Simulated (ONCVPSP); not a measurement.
**An ONCV potential for Cl, from input to tests**

Task: generate the file, and judge it by its errors in other configurations, its logarithmic derivatives, its ghosts and its cutoff.

The numbers are computed with ONCVPSP 4.0.1.1 (patched build) (PBEsol, scalar-relativistic, spin-unpolarised reference atom).

### Step 1. The atom and the settings

The settings as typed:

```
element                 : chlorine (Cl, Z = 17)
type                    : optimised norm-conserving Vanderbilt (ONCV)
frozen core             : [He]
valence charge          : 15
reference configuration : 2s2 2p6 3s2 3p5
partial waves           : 2s+3s: rc 0.60 bohr, ncon 5, nbas 8, qcut 23.9 1/bohr, 2 projectors; 2p+3p: rc 0.80 bohr, ncon 4, nbas 7, qcut 18.9 1/bohr, 2 projectors
local potential         : polynomial inside 0.55 bohr (lpopt 5, dvloc0 0 Ha)
core correction         : not asked for
```

The outer shells as boxes (Hund's rule for the drawing; the calculation is spin-unpolarised):

```
[He] core
2s [↑↓]
2p [↑↓][↑↓][↑↓]
3s [↑↓]
3p [↑↓][↑↓][↑ ]
```

The nodes and maxima of the atom's own shells, from an earlier all-electron run, set the scale for the radii.

All-electron outer shells of the reference configuration (PBEsol, scalar-relativistic, ld1.x):

| shell | level (eV) | outermost node (bohr) | outermost maximum (bohr) |
| --- | --- | --- | --- |
| 1s | -2746.82 | – | 0.06 |
| 2s | -252.19 | 0.12 | 0.36 |
| 2p | -191.42 | – | 0.30 |
| 3s | -20.62 | 0.56 | 1.27 |
| 3p | -8.56 | 0.53 | 1.43 |

### Step 2. Generation

Cl.dat

```
# ATOM AND REFERENCE CONFIGURATION
# atsym  z   nc   nv     iexc    psfile
  Cl 17.00    1    4  -116133      upf
#
#   n    l    f
    1    0    2.00
    2    0    2.00
    2    1    6.00
    3    0    2.00
    3    1    5.00
#
# PSEUDOPOTENTIAL AND OPTIMIZATION
# lmax
    1
#
#   l,   rc,      ep,       ncon, nbas, qcut
    0    0.60    0.00    5    8   23.90
    1    0.80    0.00    4    7   18.90
#
# LOCAL POTENTIAL
# lloc, lpopt,  rc(5),   dvloc0
    4    5    0.55    0.00
#
# VANDERBILT-KLEINMAN-BYLANDER PROJECTORs
# l, nproj, debl
    0    2    1.70
    1    2    3.50
#
# MODEL CORE CHARGE
# icmod, fcfact, rcfact
    0    0.00    0.00
#
# LOG DERIVATIVE ANALYSIS
# epsh1, epsh2, depsh
  -11.00    5.00    0.04
#
# OUTPUT GRID
# rlmax, drl
    6.00    0.01
#
# TEST CONFIGURATIONS
# ncnf
    4
# nvcnf
#   n    l    f
    4
    2    0    2.00
    2    1    6.00
    3    0    2.00
    3    1    4.00
#
    4
    2    0    2.00
    2    1    6.00
    3    0    2.00
    3    1    3.00
#
    4
    2    0    2.00
    2    1    6.00
    3    0    2.00
    3    1    2.00
#
    4
    2    0    2.00
    2    1    6.00
    3    0    2.00
    3    1    4.50
#
```

Started as:

```
$ oncvpsp.x < Cl.dat > Cl.out
```

What the program wrote to Cl.out (without the consistency checks and plot data):

```text
ONCVPSP  (Optimized Norm-Conservinng Vanderbilt PSeudopotential)
scalar-relativistic version 4.0.1.1, modified

#   n    l    f        energy (Ha)
    1    0    2.00    -1.0094387E+02
    2    0    2.00    -9.2678490E+00
    2    1    6.00    -7.0345537E+00
    3    0    2.00    -7.5771173E-01
    3    1    5.00    -3.1463270E-01

Reference configufation results
  iterations    23
  all-electron total energy (Ha)   -4.60740811D+02

Begin loop to  construct optimized pseudo wave functions
and semi-local pseudopoentials for all angular momenta

Calculating optimized projector #   1

 for l=   0

    Fraction of norm inside rc  0.815326
    Optimizing pswf for qcut=  23.92 a_B^-1,  ecut= 286.15 Ha
    Residual kinetic energy error=  2.37D-06 Ha

    Energy error per electron        Cutoff
         Ha          eV             Ha
         0.01000     0.27211      160.62
         0.00100     0.02721      204.64
         0.00010     0.00272      239.28
         0.00001     0.00027      266.49

Calculating optimized projector #   2

 for l=   0

    Fraction of norm inside rc  0.044988
    Optimizing pswf for qcut=  23.92 a_B^-1,  ecut= 286.15 Ha
    Residual kinetic energy error=  5.55D-07 Ha

    Energy error per electron        Cutoff
         Ha          eV             Ha
         0.01000     0.27211      117.91
         0.00100     0.02721      175.11
         0.00010     0.00272      219.60
         0.00001     0.00027      253.24

Calculating optimized projector #   1

 for l=   1

    Fraction of norm inside rc  0.953571
    Optimizing pswf for qcut=  18.89 a_B^-1,  ecut= 178.49 Ha
    Residual kinetic energy error=  2.13D-06 Ha

    Energy error per electron        Cutoff
         Ha          eV             Ha
         0.01000     0.27211      118.40
         0.00100     0.02721      139.45
         0.00010     0.00272      155.82
         0.00001     0.00027      168.40

Calculating optimized projector #   2

 for l=   1

    Fraction of norm inside rc  0.050361
    Optimizing pswf for qcut=  18.89 a_B^-1,  ecut= 178.49 Ha
    Residual kinetic energy error=  3.32D-06 Ha

    Energy error per electron        Cutoff
         Ha          eV             Ha
         0.01000     0.27211      102.88
         0.00100     0.02721      130.41
         0.00010     0.00272      152.67
         0.00001     0.00027      169.77

Construct Vanderbilt / Kleinmman-Bylander projectors

B matrix Hermiticity error, ll=   0
   1   2    1.8421E-03

  Orthonormal projector coefficients  3.1802E+01 -3.5886E+00

B matrix Hermiticity error, ll=   1
   1   2    9.8439E-04

  Orthonormal projector coefficients -1.8410E+01 -5.7861E+00

Pseudoatom total energy -178.005127

Diagnostic tests using Vanderbilt-Kleinman-Bylander pseudopotentials
  1 or more projectors used as specified by nproj input data

   l    rcore       rmatch      e in        delta e   norm test  slope test

   0   0.6005803   0.6188152  -9.2678490  -0.0007812   1.0004201   1.0003898
   0   0.6005803   0.6188152  -0.7577117  -0.0000091   0.9996926   1.0001482

   1   0.8003394   0.8246394  -7.0345537  -0.0000203   1.0002874   1.0002922
   1   0.8003394   0.8246394  -0.3146327   0.0000456   1.0001166   1.0001025

 Testing for bound ghosts
   n   l    E NL Schr. Eq   E Basis Diag.   E Cutoff

   1   0       -9.268630       -9.267978    727.94
   2   0       -0.757721        0.327475    727.94

   2   1       -7.034574       -7.034553    349.40
   3   1       -0.314587        0.072174    349.40

 Testing for highly-localized positive-energy ghosts
       l    <radius>/rc     E Basis Diag.   E Cutoff

Test configuration 0

   n   l     f        eae           eps        diff
   1   0  2.0000 -100.94387123
   2   0  2.0000   -9.26784896   -9.26863018   -7.81D-04
   2   1  6.0000   -7.03455371   -7.03457398   -2.03D-05
   3   0  2.0000   -0.75771173   -0.75772088   -9.15D-06
   3   1  5.0000   -0.31463270   -0.31458711    4.56D-05

    Total energies and differences
      AE_ref= -4.60740811D+02  AE_tst= -4.60740811D+02  dif=  0.00D+00
      PS_ref= -1.78005127D+02  PS_tst= -1.78005127D+02  dif=  1.14D-13
      PSP excitation error= -1.14D-13

Test configuration 1

   n   l     f        eae           eps        diff
   1   0  2.0000 -101.42459736
   2   0  2.0000   -9.73857525   -9.73911322   -5.38D-04
   2   1  6.0000   -7.50641650   -7.50530707    1.11D-03
   3   0  2.0000   -1.17629622   -1.17630688   -1.07D-05
   3   1  4.0000   -0.71222314   -0.71212526    9.79D-05

    Total energies and differences
      AE_ref= -4.60740811D+02  AE_tst= -4.60232365D+02  dif=  5.08D-01
      PS_ref= -1.78005127D+02  PS_tst= -1.77496705D+02  dif=  5.08D-01
      PSP excitation error=  2.37D-05

Test configuration 2

   n   l     f        eae           eps        diff
   1   0  2.0000 -101.99702832
   2   0  2.0000  -10.29145545  -10.29160808   -1.53D-04
   2   1  6.0000   -8.06143662   -8.05831804    3.12D-03
   3   0  2.0000   -1.64725619   -1.64725303    3.16D-06
   3   1  3.0000   -1.16248711   -1.16226550    2.22D-04

    Total energies and differences
      AE_ref= -4.60740811D+02  AE_tst= -4.59299011D+02  dif=  1.44D+00
      PS_ref= -1.78005127D+02  PS_tst= -1.76563431D+02  dif=  1.44D+00
      PSP excitation error=  1.04D-04

Test configuration 3

   n   l     f        eae           eps        diff
   1   0  2.0000 -102.65275710
   2   0  2.0000  -10.91661281  -10.91618635    4.26D-04
   2   1  6.0000   -8.68988166   -8.68372687    6.15D-03
   3   0  2.0000   -2.16031144   -2.16024802    6.34D-05
   3   1  2.0000   -1.65602073   -1.65555002    4.71D-04

    Total energies and differences
      AE_ref= -4.60740811D+02  AE_tst= -4.57893165D+02  dif=  2.85D+00
      PS_ref= -1.78005127D+02  PS_tst= -1.75157817D+02  dif=  2.85D+00
      PSP excitation error=  3.37D-04

Test configuration 4

   n   l     f        eae           eps        diff
   1   0  2.0000 -101.17198168
   2   0  2.0000   -9.49204870   -9.49272342   -6.75D-04
   2   1  6.0000   -7.25920632   -7.25876232    4.44D-04
   3   0  2.0000   -0.95955501   -0.95956507   -1.01D-05
   3   1  4.5000   -0.50602848   -0.50596269    6.58D-05

    Total energies and differences
      AE_ref= -4.60740811D+02  AE_tst= -4.60536328D+02  dif=  2.04D-01
      PS_ref= -1.78005127D+02  PS_tst= -1.77800653D+02  dif=  2.04D-01
      PSP excitation error=  8.79D-06
```

It took 2.4 s on 1 thread of AMD EPYC 9R45, shared host.

All-electron and pseudo partial waves u(r) = r·R(r), from the program's wave files:

| r (bohr) | 2p AE | 2p PS | 2s AE | 2s PS |
| --- | --- | --- | --- | --- |
| 0.040 | 0.1804 | 0.0598 | -0.7287 | 0.1642 |
| 0.080 | 0.5212 | 0.2293 | -0.5396 | 0.3461 |
| 0.120 | 0.8605 | 0.4803 | -0.0523 | 0.5541 |
| 0.160 | 1.1363 | 0.7735 | 0.4626 | 0.7832 |
| 0.200 | 1.3325 | 1.0657 | 0.8962 | 1.0159 |
| 0.240 | 1.4522 | 1.3186 | 1.2156 | 1.2279 |
| 0.280 | 1.5058 | 1.5025 | 1.4211 | 1.3950 |
| 0.320 | 1.5085 | 1.6057 | 1.5315 | 1.5033 |
| 0.360 | 1.4728 | 1.6285 | 1.5662 | 1.5484 |
| 0.400 | 1.4099 | 1.5821 | 1.5440 | 1.5360 |
| 0.440 | 1.3293 | 1.4872 | 1.4829 | 1.4803 |
| 0.480 | 1.2378 | 1.3629 | 1.3953 | 1.3945 |
| 0.520 | 1.1413 | 1.2284 | 1.2927 | 1.2922 |
| 0.560 | 1.0435 | 1.0965 | 1.1825 | 1.1820 |
| 0.600 | 0.9474 | 0.9751 | 1.0706 | 1.0701 |
| 0.640 | 0.8552 | 0.8671 | 0.9611 | 0.9607 |
| 0.680 | 0.7681 | 0.7718 | 0.8566 | 0.8562 |
| 0.720 | 0.6869 | 0.6875 | 0.7589 | 0.7586 |
| 0.760 | 0.6120 | 0.6119 | 0.6689 | 0.6686 |
| 0.800 | 0.5436 | 0.5434 | 0.5871 | 0.5868 |
| 0.840 | 0.4816 | 0.4815 | 0.5135 | 0.5132 |
| 0.880 | 0.4257 | 0.4255 | 0.4475 | 0.4473 |
| 0.920 | 0.3754 | 0.3753 | 0.3890 | 0.3888 |
| 0.960 | 0.3305 | 0.3304 | 0.3373 | 0.3371 |
| 1.000 | 0.2905 | 0.2904 | 0.2918 | 0.2916 |
| 1.040 | 0.2549 | 0.2549 | 0.2519 | 0.2518 |

### Step 3. Transferability, from the output's test configurations

The tests as a table, with energies relative to 2s2 2p6 3s2 3p5.

```tsv
valence configuration	charge	ΔE all-electron (eV)	error AE − PS (meV)
2s2 2p6 3s2 3p4	+1	13.836	+0.6
2s2 2p6 3s2 3p3	+2	39.233	+2.8
2s2 2p6 3s2 3p2	+3	77.488	+9.2
2s2 2p6 3s2 3p4.5	+0.5	5.564	+0.2
```

### Step 4. Logarithmic derivatives

Taken from the files of the generation run. The phase is arctan(r·R′/R) of the radial function R, unwrapped, with energies in Ha. A pole is an energy at which the radial function vanishes at the test radius. The pseudo phase is shifted by a multiple of π to meet the all-electron one at the reference energy. Levels narrower than the energy grid can be missing from the poles. The last column is the largest difference on the grid between −0.5 and +0.5 Ha.

| channel | radius (bohr) | reference (Ha) | poles AE | poles PS | window around the reference with phases within 0.05 rad (Ha) | largest difference near zero (rad) |
| --- | --- | --- | --- | --- | --- | --- |
| s | 0.61 | -0.76 | -3.60 | -3.60 | the whole range | 0.000 |
| p | 0.81 | -0.31 | -6.04 | -6.04 | the whole range | 0.000 |

Phases (rad) along the scan:

| E (Ha) | s AE | s PS | p AE | p PS |
| --- | --- | --- | --- | --- |
| -10.96 | 2.197 | 2.197 | 0.988 | 0.988 |
| -10.08 | 2.045 | 2.045 | 0.848 | 0.848 |
| -9.20 | 1.930 | 1.929 | 0.552 | 0.552 |
| -8.32 | 1.840 | 1.840 | -0.187 | -0.186 |
| -7.44 | 1.769 | 1.769 | -1.067 | -1.067 |
| -6.56 | 1.711 | 1.711 | -1.453 | -1.453 |
| -5.68 | 1.662 | 1.662 | -1.632 | -1.632 |
| -4.80 | 1.620 | 1.620 | -1.744 | -1.744 |
| -3.92 | 1.583 | 1.583 | -1.831 | -1.831 |
| -3.04 | 1.550 | 1.550 | -1.910 | -1.910 |
| -2.16 | 1.520 | 1.520 | -1.994 | -1.994 |
| -1.28 | 1.491 | 1.491 | -2.090 | -2.090 |
| -0.40 | 1.464 | 1.464 | -2.211 | -2.211 |
| 0.48 | 1.437 | 1.437 | -2.372 | -2.372 |
| 1.36 | 1.411 | 1.411 | -2.594 | -2.594 |
| 2.24 | 1.384 | 1.384 | -2.895 | -2.894 |
| 3.12 | 1.356 | 1.356 | -3.255 | -3.253 |
| 4.00 | 1.327 | 1.327 | -3.600 | -3.598 |
| 4.88 | 1.296 | 1.296 | -3.872 | -3.870 |

### Step 5. Convergence and ghost test

Read off the output, the cutoffs (Ha) at which the residual kinetic energy of the hardest occupied pseudo-wave falls to 1 and 0.1 mHa per electron: 205 Ha and 239 Ha.

The program's own ghost test: no bound ghost flagged; no localised positive-energy state flagged.

Cutoff (Ha) at which the first wave of each channel reaches a given error (Ha per electron):

| error | s | p |
| --- | --- | --- |
| 1.0e-02 | 160.6 | 118.4 |
| 3.2e-03 | 184.7 | 129.1 |
| 1.0e-03 | 204.6 | 139.4 |
| 3.2e-04 | 223.0 | 147.6 |
| 1.0e-04 | 239.3 | 155.8 |
| 3.2e-05 | 253.7 | 162.0 |
| 1.0e-05 | 266.5 | 168.4 |

### Step 6. Outcome

```
                                                quantity                          value
  cutoffs for 1 and 0.1 mHa per electron, occupied waves              205 Ha and 239 Ha
                                            bound ghosts                     none found
                                          GHOST(+) flags             none at low energy
                       largest miss of a reference level                    21 meV (2s)
                            largest test error (AE − PS)  +9.2 meV, for 2s2 2p6 3s2 3p2
largest phase difference near zero energy, channels read                      0.000 rad
```

What this shows: By total energies transferability is good: the largest error is 9.2 meV on 77.5 eV, for 2s2 2p6 3s2 3p2. By its cutoff, 205 Ha for the looser tolerance, it is very hard. At the looser tolerance the 2s wave is the slowest; 3s needs 175 Ha. The program's ghost test flags no bound state. Near zero energy the phases of the channels with partial waves agree within 0.001 rad. All of this concerns the isolated atom, not yet a solid.
